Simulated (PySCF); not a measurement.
# C₂H₁₁BN₂: NMR shifts and electronic excitations

Aim: predict the NMR shifts and electronic excitations of C₂H₁₁BN₂ (`CN[BH2-][NH2+]C`).

Programs: PySCF 2.14.0, with density-fitted response routines of our own. Each step states its level of theory. These are calculated values for one molecule in the gas phase, unless marked as measured. Atoms are numbered from 0 throughout.

### 1 The starting structure

16 atoms, charge 0, multiplicity 1; geometry from: GFN2-xTB, normal-mode sample at 300 K. It lies 1.09 eV above the xTB minimum.

Bonds of the start (Å): C0–N1 1.45, N1–B2 1.40, B2–N3 1.85, N3–C4 1.46, C0–H5 1.19, C0–H6 1.15, C0–H7 1.14, N1–H8 1.07, B2–H9 1.14, B2–H10 1.22, N3–H11 1.00, N3–H12 0.99, C4–H13 1.15, C4–H14 1.15, C4–H15 1.14.

### 2 NMR shieldings: PBE0/pcSseg-1

What the job is given:

```
{"job": {"kind": "nmr", "xc": "PBE0", "basis": "pcSseg-1"}, "charge": 0, "multiplicity": 1}
C      1.889927     0.565946     0.528298
N      1.194347    -0.509940    -0.149571
B      0.256388    -0.303394    -1.164253
N     -1.344643    -0.676390    -0.322698
C     -1.516327     0.435734     0.610573
H      2.951589     0.719931     0.013689
H      1.877972     0.247389     1.632777
H      1.159225     1.436581     0.400049
H      1.847350    -1.361680    -0.199823
H      0.311342    -1.120466    -1.953474
H      0.037789     0.783277    -1.674136
H     -1.510511    -1.601745     0.011462
H     -1.971222    -0.583823    -1.089824
H     -0.484734     0.547385     1.103763
H     -2.329697     0.330240     1.410078
H     -1.801236     1.312262    -0.063201
```

Level: GIAO PBE0/pcSseg-1 NMR shielding, non-relativistic, gas phase.

The log of the run:

```text
coarse grid: 12208 points
cycle   1  E = -216.7762552614  dE =  1.992e-01  |g| = 4.810e-01  |ddm| = 3.147e+00
cycle   2  E = -216.7474587112  dE =  2.880e-02  |g| = 6.193e-01  |ddm| = 1.143e+00
cycle   3  E = -216.8400091526  dE = -9.255e-02  |g| = 8.173e-02  |ddm| = 6.819e-01
cycle   4  E = -216.8413477468  dE = -1.339e-03  |g| = 2.352e-02  |ddm| = 7.573e-02
cycle   5  E = -216.8414772265  dE = -1.295e-04  |g| = 5.013e-03  |ddm| = 2.316e-02
cycle   6  E = -216.8414819525  dE = -4.726e-06  |g| = 2.428e-03  |ddm| = 5.997e-03
final grid: 114704 points
cycle   7  E = -216.8651865082  dE = -4.257e-05  |g| = 8.652e-03  |ddm| = 2.861e-02
cycle   8  E = -216.8651753379  dE =  1.117e-05  |g| = 1.137e-02  |ddm| = 1.763e-02
cycle   9  E = -216.8652041209  dE = -2.878e-05  |g| = 6.648e-04  |ddm| = 9.272e-03
cycle  10  E = -216.8652042115  dE = -9.064e-08  |g| = 2.582e-04  |ddm| = 6.270e-04
cycle  11  E = -216.8652042255  dE = -1.397e-08  |g| = 4.418e-05  |ddm| = 1.878e-04
cycle  12  E = -216.8652042260  dE = -4.542e-10  |g| = 1.908e-05  |ddm| = 6.991e-05
converged SCF energy = -216.8652042260

GIAO shielding tensors (ppm)
atom      isotropic    diamagn.    paramagn.     s11        s22        s33       span
  0 C      123.406     248.802    -125.396    102.613    109.778    157.828     55.215
  1 N      200.550     320.327    -119.777    174.410    193.688    233.554     59.144
  2 B       99.884     191.361     -91.477     76.297     99.951    123.405     47.108
  3 N      212.534     318.386    -105.852    194.668    216.175    226.758     32.090
  4 C      146.141     247.350    -101.209    125.862    147.217    165.345     39.484
  5 H       25.494      25.918      -0.425     20.429     24.081     31.970     11.541
  6 H       25.961      27.948      -1.986     21.301     24.579     32.005     10.704
  7 H       26.815      29.105      -2.290     23.485     27.135     29.825      6.340
  8 H       28.983      30.818      -1.835     20.173     30.013     36.763     16.590
  9 H       29.070      33.028      -3.958     25.253     30.418     31.538      6.285
 10 H       28.259      31.502      -3.243     24.592     28.517     31.668      7.076
 11 H       31.284      32.826      -1.542     25.530     27.474     40.849     15.319
 12 H       30.863      32.757      -1.894     25.073     26.974     40.542     15.469
 13 H       26.530      29.321      -2.791     21.610     27.002     30.977      9.367
 14 H       27.910      27.098       0.812     23.564     25.801     34.366     10.803
 15 H       27.929      28.762      -0.833     24.373     25.938     33.475      9.102
```

Run time: 18 s. Hardware: 1 thread, shared host.

Shifts follow as δ = σ(reference) − σ, with reference shieldings (ppm) from runs at the same level and on the same kind of geometry: ¹H TMS 31.72, ¹³C TMS 186.9, ¹⁵N NH3 267.7, ¹¹B BF3·OEt2 100.1. The references are single molecules in the gas phase, so shifts against H2O, NH3 or PH3 are not on the usual liquid scales. Each atom is listed at this fixed geometry, with no averaging over motion; a spectrum would average atoms that exchange fast.

```
atoms                                     environment  σ (ppm)  δ (ppm)
   C0                       methyl carbon bonded to N    123.4     63.5
   C4                       methyl carbon bonded to N    146.1     40.8
   H5         hydrogen on a methyl carbon bonded to N    25.49     6.22
   H6         hydrogen on a methyl carbon bonded to N    25.96     5.76
  H13         hydrogen on a methyl carbon bonded to N    26.53     5.19
   H7         hydrogen on a methyl carbon bonded to N    26.82     4.90
  H14         hydrogen on a methyl carbon bonded to N    27.91     3.81
  H15         hydrogen on a methyl carbon bonded to N    27.93     3.79
  H10               hydrogen on a boron bonded to 2 N    28.26     3.46
   H8           hydrogen on a nitrogen bonded to C, B    28.98     2.73
   H9               hydrogen on a boron bonded to 2 N    29.07     2.65
  H12  hydrogen on a donor nitrogen of a Lewis adduct    30.86     0.85
  H11  hydrogen on a donor nitrogen of a Lewis adduct    31.28     0.43
   N1                      nitrogen bonded to C, B, H    200.6     67.2
   N3                donor nitrogen of a Lewis adduct    212.5     55.2
   B2                        boron bonded to 2 N, 2 H     99.9      0.2
```

The run also stored atomic charges by several schemes (e):

```
atoms  Mulliken    IAO  Hirshfeld  ESP fit
   C0     -0.16  -0.25      -0.06    -0.40
   N1     -0.61  -0.45      -0.22    -0.36
   B2      0.12  -0.13       0.00     0.20
   N3     -0.40  -0.36      -0.09    -0.46
   C4     -0.20  -0.27      -0.04    -0.20
```

Mayer bond orders: C0–N1 0.96, N1–B2 1.10, B2–N3 0.41, N3–C4 0.95.

### 3 Ultraviolet spectrum: B3LYP/def2-SVPD

Settings changed since step 2:

```diff
@@ -1,2 +1,2 @@
-{"job": {"kind": "nmr", "xc": "PBE0", "basis": "pcSseg-1"}, "charge": 0, "multiplicity": 1}
+{"job": {"kind": "uv", "xc": "B3LYP", "basis": "def2-SVPD", "nstates": 5, "ntriplets": 2}, "charge": 0, "multiplicity": 1}
 C      1.889927     0.565946     0.528298
```

Method: TDDFT B3LYP/def2-SVPD, vertical, gas phase, core orbitals frozen in the response.

The log of the run:

```text
coarse grid: 12208 points
cycle   1  E = -216.9205195998  dE =  1.412e-01  |g| = 5.185e-01  |ddm| = 5.502e+00
cycle   2  E = -216.8297953957  dE =  9.072e-02  |g| = 8.081e-01  |ddm| = 5.979e+00
cycle   3  E = -216.9952258662  dE = -1.654e-01  |g| = 9.546e-02  |ddm| = 4.767e+00
cycle   4  E = -216.9971411746  dE = -1.915e-03  |g| = 3.113e-02  |ddm| = 2.521e-01
cycle   5  E = -216.9973776916  dE = -2.365e-04  |g| = 8.091e-03  |ddm| = 7.918e-02
cycle   6  E = -216.9973915234  dE = -1.383e-05  |g| = 3.336e-03  |ddm| = 1.711e-02
cycle   7  E = -216.9973939321  dE = -2.409e-06  |g| = 4.229e-04  |ddm| = 4.958e-03
final grid: 114704 points
cycle   8  E = -217.0295786607  dE = -6.672e-05  |g| = 3.541e-03  |ddm| = 2.572e-01
cycle   9  E = -217.0295754723  dE =  3.188e-06  |g| = 5.288e-03  |ddm| = 3.726e-02
cycle  10  E = -217.0295821201  dE = -6.648e-06  |g| = 4.168e-04  |ddm| = 1.150e-02
cycle  11  E = -217.0295821456  dE = -2.548e-08  |g| = 2.706e-04  |ddm| = 2.429e-03
cycle  12  E = -217.0295821621  dE = -1.649e-08  |g| = 3.828e-05  |ddm| = 4.199e-04
cycle  13  E = -217.0295821624  dE = -3.187e-10  |g| = 1.881e-05  |ddm| = 1.946e-04
converged SCF energy = -217.0295821624

Static polarisability (au): isotropic 66.980, principal 59.197 65.482 76.262

Singlet excitations
state   eV       nm        f      main configurations
  1   4.8288    256.8   0.03441   H->L 0.93
  2   5.2858    234.6   0.04390   H->L+1 0.82, H->L+2 0.10
  3   5.5887    221.8   0.01128   H->L+2 0.85, H->L+1 0.12
  4   5.9555    208.2   0.01681   H->L+3 0.98
  5   6.4678    191.7   0.00356   H->L+4 0.85, H->L+5 0.11

Triplet excitations (Tamm-Dancoff, eV): 4.6262 5.0776
```

Run time: 22 s. Hardware: 1 thread, shared host.

Frontier orbitals and where they lie:

```
orbital     eV                        atoms
 HOMO−3  -9.26    B2 22 %, N1 19 %, C0 15 %
 HOMO−2  -8.66    N3 27 %, C0 12 %, B2 11 %
 HOMO−1  -7.43   B2 37 %, H9 22 %, H10 18 %
   HOMO  -5.53     N1 54 %, C0 10 %, N3 9 %
   LUMO   0.06   B2 18 %, C4 17 %, H11 15 %
 LUMO+1   0.74     C0 22 %, H5 12 %, H6 9 %
 LUMO+2   0.91  C4 17 %, H15 12 %, H14 12 %
```

With each of the 5 states as a Gaussian band of 0.4 eV half-width at 1/e, the curve within the window shown has maxima at 238 nm (ε 2,500) L/(mol cm). Beyond the last state computed it falls off for lack of states. The curve at chosen wavelengths:

```json
{"nm": "183", "ε (L/mol/cm)": "93"}
{"nm": "187", "ε (L/mol/cm)": "167"}
{"nm": "192", "ε (L/mol/cm)": "295"}
{"nm": "196", "ε (L/mol/cm)": "442"}
{"nm": "200", "ε (L/mol/cm)": "625"}
{"nm": "205", "ε (L/mol/cm)": "872"}
{"nm": "209", "ε (L/mol/cm)": "1061"}
{"nm": "214", "ε (L/mol/cm)": "1307"}
{"nm": "218", "ε (L/mol/cm)": "1543"}
{"nm": "222", "ε (L/mol/cm)": "1816"}
{"nm": "227", "ε (L/mol/cm)": "2152"}
{"nm": "231", "ε (L/mol/cm)": "2355"}
{"nm": "235", "ε (L/mol/cm)": "2465"}
{"nm": "240", "ε (L/mol/cm)": "2471"}
{"nm": "244", "ε (L/mol/cm)": "2396"}
{"nm": "248", "ε (L/mol/cm)": "2273"}
{"nm": "253", "ε (L/mol/cm)": "2067"}
{"nm": "257", "ε (L/mol/cm)": "1864"}
{"nm": "261", "ε (L/mol/cm)": "1631"}
{"nm": "266", "ε (L/mol/cm)": "1313"}
{"nm": "270", "ε (L/mol/cm)": "1058"}
{"nm": "275", "ε (L/mol/cm)": "764"}
{"nm": "279", "ε (L/mol/cm)": "564"}
{"nm": "283", "ε (L/mol/cm)": "402"}
{"nm": "288", "ε (L/mol/cm)": "250"}
{"nm": "292", "ε (L/mol/cm)": "165"}
```

Ground-state properties from the same run:

```
           property  computed
  dipole moment (D)      3.30
polarisability (Å³)      9.93
 HOMO–LUMO gap (eV)      5.59
      −ε(HOMO) (eV)      5.53
```

### 4 Outcome

| quantity | value |
| --- | --- |
| ¹³C shifts against TMS (PBE0/pcSseg-1) | 63.5, 40.8 ppm |
| ¹H shifts against TMS (PBE0/pcSseg-1) | 6.22, 5.76, 5.19, 4.90, 3.81, 3.79, 3.46, 2.73, 2.65, 0.85, 0.43 ppm |
| ¹⁵N shifts against NH3 (PBE0/pcSseg-1) | 67.2, 55.2 ppm |
| ¹¹B shifts against BF3·OEt2 (PBE0/pcSseg-1) | 0.2 ppm |
| lowest singlet (B3LYP/def2-SVPD) | 4.83 eV (257 nm), f = 0.034 |
| brightest single state of those computed | state 2, 5.29 eV, f = 0.044 |
| lowest triplet | 4.63 eV |

What this shows: Shifts at one fixed geometry are not the observed spectrum, which averages over the motion. At PBE0/pcSseg-1: The largest span, 59 ppm, is at N1, where the paramagnetic term is -120 ppm. The lowest singlet, at 4.83 eV, is HOMO→LUMO 0.93 and is weak; of the 5 states computed, the strongest absorption comes from state 2 at 5.29 eV. The lowest triplet lies 0.20 eV below the lowest singlet (triplets in Tamm-Dancoff, singlets in full TDDFT).
